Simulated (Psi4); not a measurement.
**wB97M-V/6-31G(d) (spherical functions, sweep point 5) run of BNH2F2 (SMILES NB(F)F)**

Aim: the vertical singlet–triplet gap of BNH2F2 at wB97M-V/6-31G* (spherical functions, sweep point 5), from 2 runs. 

Program for the calculation: Psi4 1.11.

4 further runs of the same task are left out: 4 set aside as unsound or not needed.

## (1) Starting point

The species is BNH2F2 (6 atoms), meant as a singlet with charge 0. As SMILES, `NB(F)F`. The shape is that of a PBE0-D4/def2-TZVP optimisation.

Bond lengths: N1–B2 1.392 Å, B2–F3 1.330 Å, B2–F4 1.330 Å, N1–H5 1.003 Å, N1–H6 1.003 Å. Angles: N1–B2–F3 121.2°, N1–B2–F4 121.2°, F3–B2–F4 117.6°, B2–N1–H5 122.4°, B2–N1–H6 122.4°, H5–N1–H6 115.2°.

## (2) A single-point energy at wB97M-V/6-31G(d) (spherical functions, sweep point 5)

The input, bf2h2n.inp:

```
memory 1.6 GB

molecule {
  N     -0.39816529     1.29937568    -0.29630906
  B      0.36906351    -1.16161465     0.22903481
  F     -1.26120322    -2.88391104     1.05881355
  F      2.75843322    -1.87423037    -0.08069131
  H      0.80313360     2.62577445    -0.92350916
  H     -2.19170436     1.87347448    -0.07445521
  units au
  symmetry c1
}

set basis 6-31G*
set puream true
set scf_type pk
set dft_radial_points 99
set dft_spherical_points 590
set d_convergence 1e-06
set e_convergence 1e-06

energy_value = energy("wb97m-v")
```

On the command line:

```sh
$ psi4 bf2h2n.inp bf2h2n.out -n 1
```

bf2h2n.out:

```text
[...]
  Running in c1 symmetry.
[...]
  Nuclear repulsion =  112.807430897281947
[...]
  Multiplicity = 1
[...]
  Nalpha       = 16
  Nbeta        = 16
[...]
    Number of basis functions: 60
[...]
   @RKS iter   1:  -280.41938222830777   -5.82792e-01   1.03699e-02 DIIS/ADIIS
[...]
   @RKS iter   8:  -280.56996973550065   -1.19363e-08   3.44815e-07 DIIS
[...]
    Orbital Energies [Eh]
    ---------------------
    Doubly Occupied:
       1A    -24.901036     2A    -24.901022     3A    -14.511646
       4A     -6.983846     5A     -1.337813     6A     -1.309874
       7A     -0.996848     8A     -0.670688     9A     -0.643998
      10A     -0.618559    11A     -0.582734    12A     -0.574546
      13A     -0.512952    14A     -0.507473    15A     -0.495879
      16A     -0.388530
[...]
  @RKS Final Energy:  -280.56996973550065
   => Energetics <=
    Nuclear Repulsion Energy =            112.8074308972819466
    One-Electron Energy =                -612.0106466436608343
    Two-Electron Energy =                 242.2824336553524631
    DFT Exchange-Correlation Energy =     -23.7814291246892147
    Empirical Dispersion Energy =           0.0000000000000000
    VV10 Nonlocal Energy =                  0.1322414802150082
    Total Energy =                       -280.5699697355006492
[...]
 Multipole Moments:
 ------------------------------------------------------------------------------------
     Multipole            Electronic (a.u.)      Nuclear  (a.u.)        Total (a.u.)
 ------------------------------------------------------------------------------------
 L = 1.  Multiply by 2.5417464519 to convert [e a0] to [Debye]
 Dipole X            :          1.1204320           -1.4206992           -0.3002673
 Dipole Y            :         -3.5941974            4.5574873            0.9632899
 Dipole Z            :          0.7672159           -0.9727998           -0.2055839
 Magnitude           :                                                    1.0297342
[...]
```

Wall time 93 s (1 thread of Intel Xeon Platinum 8259CL at 2.50GHz (Skylake/Cascade Lake), shared host); peak memory 0.91 GiB.

## (3) The triplet at the same level

The input, job.dat:

```
memory 1600 mb

molecule geom {
  0 3
  N     -0.39816529     1.29937568    -0.29630906
  B      0.36906351    -1.16161465     0.22903481
  F     -1.26120322    -2.88391104     1.05881355
  F      2.75843322    -1.87423037    -0.08069131
  H      0.80313360     2.62577445    -0.92350916
  H     -2.19170436     1.87347448    -0.07445521
  units au
  symmetry c1
}

set {
  basis                6-31G*
  reference            uks
  puream               true
  scf_type             pk
  dft_radial_points    99
  dft_spherical_points 590
  d_convergence        1e-06
  e_convergence        1e-06
  maxiter              150
}

energy('wb97m-v')
print_variables()
```

On the command line:

```sh
$ psi4 -n 1 job.dat job.out
```

job.out:

```text
[...]
  Running in c1 symmetry.
[...]
  Nuclear repulsion =  112.807430897281947
[...]
  Multiplicity = 3
[...]
  Nalpha       = 17
  Nbeta        = 15
[...]
    Number of basis functions: 60
[...]
   @UKS iter   1:  -280.15806770998432   -3.21478e-01   7.80738e-03 DIIS/ADIIS
[...]
   @UKS iter  12:  -280.24844479572880    1.59620e-07   2.69504e-07 DIIS
[...]
   @S^2 Observed:                2.004217645E+00
[...]
    Orbital Energies [Eh]
    ---------------------
    Alpha Occupied:
       1A    -24.837626     2A    -24.837611     3A    -14.663759
       4A     -6.877116     5A     -1.277245     6A     -1.250573
       7A     -1.125917     8A     -0.737864     9A     -0.717322
      10A     -0.586664    11A     -0.577542    12A     -0.545861
      13A     -0.500644    14A     -0.475114    15A     -0.467928
      16A     -0.442033    17A     -0.063990
    Alpha Virtual:
      18A      0.097248    19A      0.152793    20A      0.269944
      21A      0.334054    22A      0.434846    23A      0.514185
      24A      0.612029    25A      0.682409    26A      0.718183
[...]
  @UKS Final Energy:  -280.24844479572880
   => Energetics <=
    Nuclear Repulsion Energy =            112.8074308972819466
    One-Electron Energy =                -612.1489927891557272
    Two-Electron Energy =                 242.7475249445242014
    DFT Exchange-Correlation Energy =     -23.7862398058025697
    Empirical Dispersion Energy =           0.0000000000000000
    VV10 Nonlocal Energy =                  0.1318319574233184
    Total Energy =                       -280.2484447957287443
[...]
 Multipole Moments:
 ------------------------------------------------------------------------------------
     Multipole            Electronic (a.u.)      Nuclear  (a.u.)        Total (a.u.)
 ------------------------------------------------------------------------------------
 L = 1.  Multiply by 2.5417464519 to convert [e a0] to [Debye]
 Dipole X            :          0.6422759           -1.4206992           -0.7784233
 Dipole Y            :         -2.0603678            4.5574873            2.4971195
 Dipole Z            :          0.4398558           -0.9727998           -0.5329439
 Magnitude           :                                                    2.6693778
[...]
```

It took 2.4 min on 1 thread of Intel Xeon Platinum 8259CL at 2.50GHz (Skylake/Cascade Lake), shared host; peak memory 0.91 GiB.

## (4) Summary of results

Level: wB97M-V/6-31G* (spherical functions, sweep point 5).

| quantity | value |
| --- | --- |
| singlet: total energy | -280.56997 Eh |
| singlet: dipole moment | 2.62 D |
| singlet: HOMO energy | -10.57 eV |
| singlet: LUMO energy | 4.45 eV |
| singlet: HOMO–LUMO gap | 15.02 eV |
| triplet: total energy | -280.24844 Eh |
| triplet: dipole moment | 6.78 D |
| triplet: HOMO energy (highest over α and β) | -1.74 eV |
| triplet: ⟨S²⟩ | 2.004 |
| vertical energy of the triplet above the singlet | 8.749 eV |

What this shows: At this shape the triplet lies 8.75 eV (202 kcal/mol) above the singlet.
